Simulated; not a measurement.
# TiCd3: a trial structure relaxed, part 2 of 2

Aim: relax TiCd3 from this start, Li3N type (P6/mmm, No. 191), and see where it ends.

DFT PBE, scalar-relativistic, plane waves, PAW. Earlier steps stand in the parts before.

### Step 4. The relaxation

input.yaml

```yaml
crystal:
  lattice:
    - [4.9429346834, 0.0, 0.0]
    - [-2.4714673417, 4.2807070051, 0.0]
    - [0.0, 0.0, 5.6596948413]
  atoms:
    - { symbol: Ti, position: [0.0, 0.0, 0.0] }
    - { symbol: Cd, position: [0.0, 0.0, 0.5] }
    - { symbol: Cd, position: [0.3333333333, 0.6666666667, 0.0] }
    - { symbol: Cd, position: [0.6666666667, 0.3333333333, 0.0] }
basis:
  ecutwfc: 420
kpoints:
  mp_grid: { grid: [12, 12, 8] }
hamiltonian:
  xc: pbe
scf:
  occupations: { method: gaussian, width: 0.1 }
output:
  forces: true
  stress: true
  eigenvalues: true
relax:
  adjacent_minimum: "off"
  f_tol: 0.01
  max_steps: 80
  cell: { stress_tol: 0.05 }
```

Started as:

```
> dft run input.yaml --threads 1 --pin off --max-ram 2560MiB --backend cpu --events-out ev --progress --plain --runs-dir out
```

Log, cut to the lines that bear on the results:

```text
Warning: RAYON_NUM_THREADS=1 ignored (pool sized by the plan → 1); use --threads N
[...]
Pseudopotentials: kind: paw
Pseudopotential: Ti, paw, valence charge 12, recommended cutoff 420 eV (normal), Ti.paw
Pseudopotential: Cd, paw, valence charge 20, recommended cutoff 420 eV (normal), Cd.paw
Functional definition: PBE
[...]
Crystal: 4 atoms, lattice volume = 119.755 Å³
Basis set: ecut = 420 eV, 2317 PW (Γ), exchange–correlation on 72×72×80 points (8 copies of the dense FFT grid, shifted against one another)
Bands: 44, of which v1, the nominal top of the filled ones, is band 36 counted from 1 (35 counted from 0)
Symmetry: 24 space group operations
Space group: P6/mmm (ITA 191), of the structure as read, at distance tolerance 4.9e-5 Å
k-points: 95 of 1152
[...]
SCF iter   1: F=—  HF=-27261.237400 eV  |F-HF|=—  |Δ(HF+E_count)|=         —  Δρ=9.91e-3  dr2=2.56e-1  ethr=1.77e-3  ⟨swp⟩=5.9  Hψ=14350  notcnv=0
[...]
        0.021919       0.000000      -0.000000
        0.000000       0.021919       0.000000
       -0.000000       0.000000      -0.000765
  P = ⅓ Tr σ = 0.0144 GPa (0.144 kbar)
--- Band table (eV; the first three rows and the last of 95) ---
[...]
--- Relaxed structure (3 steps of the walk, 3 accepted, 1 SCFs on fresh bases) ---
  F+E_penalty+E_count = -27261.20800152 eV   max|allowed force component| = 1.492e-16 eV/Å   (the final SCF, on the basis selected at the relaxed cell)
  cell:  # Å, volume = 120.2274 Å³
    - [4.941939635321921, -5.150265597446846e-34, 6.437831996808556e-34]
    - [-2.4709698176609605, 4.279845268157988, 3.285846764582387e-19]
    - [7.37136273795751e-34, 4.34435011803302e-19, 5.684312434626492]
  atoms:
    - { symbol: Ti, position: [-2.7446372944055067e-36, 7.498488536664162e-36, 1.448908652612274e-70] }
    - { symbol: Cd, position: [6.018531076210112e-36, 1.8055593228630336e-35, 0.5] }
    - { symbol: Cd, position: [0.33333333333333326, 0.6666666666666666, -3.611118645726067e-35] }
    - { symbol: Cd, position: [0.6666666666666665, 0.33333333333333326, 4.81482486096809e-35] }
```

Wall time 2.2 min (1 thread of AMD EPYC 7R43 (Zen 3), shared host); peak memory 0.68 GiB.

Step by step:

```csv
step,E - E(step 1) (eV/cell),largest force component (eV/Å),pressure (GPa),volume (Å³)
1,0.0000,0.0000,0.10,119.75
2,-0.0003,0.0000,0.03,120.10
3,-0.0003,0.0000,0.01,120.23
4,-0.0004,0.0000,0.01,120.23
```

Step 1 is the start. Step 4 repeats the geometry before it on a plane-wave basis chosen anew for that cell, so its energy need not be comparable with the rows above.

|  | before | after | change |
| --- | --- | --- | --- |
| a (Å) | 4.943 | 4.942 | 0.0 % |
| b (Å) | 4.943 | 4.942 | 0.0 % |
| c (Å) | 5.660 | 5.684 | +0.4 % |
| volume (Å³/atom) | 29.94 | 30.06 | +0.4 % |
| shortest distance (Å) | 2.830 | 2.842 | +0.4 % |
| space group (0.01 Å) | P6/mmm | P6/mmm | same |

Forces and stress were held to the start's 24 operations: a distortion of lower symmetry was not tested.

### Step 5. Changed: ecutwfc 22.0 Ry, preconditioner none

input.yaml

```yaml
crystal:
  lattice:
    - [4.9419396353, 0.0, 0.0]
    - [-2.4709698177, 4.2798452682, 0.0]
    - [0.0, 0.0, 5.6843124346]
  atoms:
    - { symbol: Ti, position: [0.0, 0.0, 0.0] }
    - { symbol: Cd, position: [0.0, 0.0, 0.5] }
    - { symbol: Cd, position: [0.3333333333, 0.6666666667, 0.0] }
    - { symbol: Cd, position: [0.6666666667, 0.3333333333, 0.0] }
basis:
  ecutwfc: "22.0 Ry"
kpoints:
  mp_grid: { grid: [12, 12, 8] }
hamiltonian:
  xc: pbe
scf:
  occupations: { method: gaussian, width: 0.1 }
  mixing: { preconditioner: none }
output:
  forces: true
  eigenvalues: true
  stress: true
```

Started as:

```
> dft run input.yaml --threads 1 --pin off --max-ram 2560MiB --backend cpu --events-out ev --progress --plain --runs-dir out
```

Log, cut to the lines that bear on the results:

```text
Warning: basis.ecutwfc = 299.325248705868 eV is below the records' recommended 420 eV, and the density's cutoff is lower with it unless basis.ecutrho_ratio is high enough to keep the records' density cutoff: compare with a run at a higher cutoff
Warning: RAYON_NUM_THREADS=1 ignored (pool sized by the plan → 1); use --threads N
[...]
[... 4 set-up lines as earlier in the session ...]
[...]
Crystal: 4 atoms, lattice volume = 120.227 Å³
Basis set: ecut = 299.325248705868 eV, 1403 PW (Γ), exchange–correlation on 60×60×72 points (8 copies of the dense FFT grid, shifted against one another)
Bands: 44, of which v1, the nominal top of the filled ones, is band 36 counted from 1 (35 counted from 0)
[... 2 set-up lines as earlier in the session ...]
k-points: 95 of 1152
[...]
SCF iter   1: F=—  HF=-27260.731441 eV  |F-HF|=—  |Δ(HF+E_count)|=         —  Δρ=1.19e-2  dr2=3.04e-1  ethr=1.77e-3  ⟨swp⟩=5.9  Hψ=14108  notcnv=0
[...]
SCF iter   9: F=-27260.693902 eV  HF=-27260.693902 eV  |F-HF|=3.38e-10  |Δ(HF+E_count)|=   1.33e-8  Δρ=9.94e-7  dr2=7.09e-10  ethr=1.39e-10  ⟨swp⟩=4.0  Hψ=10610  notcnv=0
[...]
SCF converged after 9 iterations
Free energy (F): -27260.693902 eV
[...]
E sigma→0 (E₀):  -27260.684330 eV
Entropy (-TS):   -0.019144 eV (-4.786 meV/atom)
Fermi energy:    8.253708 eV
[...]
--- Forces (eV/Å), atoms counted from 1 ---
  atom   1  Ti    -0.00000000     0.00000000     0.00000000
  atom   2  Cd     0.00000000    -0.00000000     0.00000000
  atom   3  Cd     0.00000000     0.00000000     0.00000000
  atom   4  Cd    -0.00000000    -0.00000000     0.00000000
[...]
--- Stress (GPa, compression-positive) ---
       -0.025719       0.000000       0.000000
        0.000000      -0.025719       0.000000
        0.000000       0.000000       0.005848
  P = ⅓ Tr σ = -0.0152 GPa (-0.152 kbar)
--- Band table (eV; the first three rows and the last of 95) ---
[...]
```

Wall time 22 s (1 thread of AMD EPYC 7R43 (Zen 3), shared host); peak memory 0.53 GiB.

```tsv
run	ending	energy change	pressure (GPa)	gap (eV)	force (eV/Å)	cycles	time
step 4	converged	0	0.0	0.00	0.00	-	2.2 min
variant	converged	+128.5 meV/atom	0.0	0.00	0.00	9	22 s
```

Changing the cutoff and mixing moves the energy by +128.5 meV/atom. The lower cutoff gives the higher energy: the smaller basis describes the state less well. The log warns that the cutoff is under what these potentials recommend, so the shift is basis error. These settings are too coarse to quote as the system's properties.

### Step 6. Results

The summary covers parts 1 to 2. Changes of volume or cell count from the first structure of part 1.

Formation energies count from the elements, computed with the same settings in runs not shown here.

```
                          quantity                                                                       value
                              cell  a = 4.942 Å, b = 4.942 Å, c = 5.684 Å, α = 90.00°, β = 90.00°, γ = 120.00°
                       space group                                                            P6/mmm (No. 191)
                            volume                                                               30.06 Å³/atom
                   gap on the mesh                                                                none (metal)
formation energy from the elements                                                              +0.456 eV/atom
```

The space group stayed P6/mmm, and from the first guess the volume went from 20.61 to 30.06 Å³/atom. The formation energy of +0.46 eV/atom is positive, so the elements lie lower than this structure; another structure of the compound can lie lower.
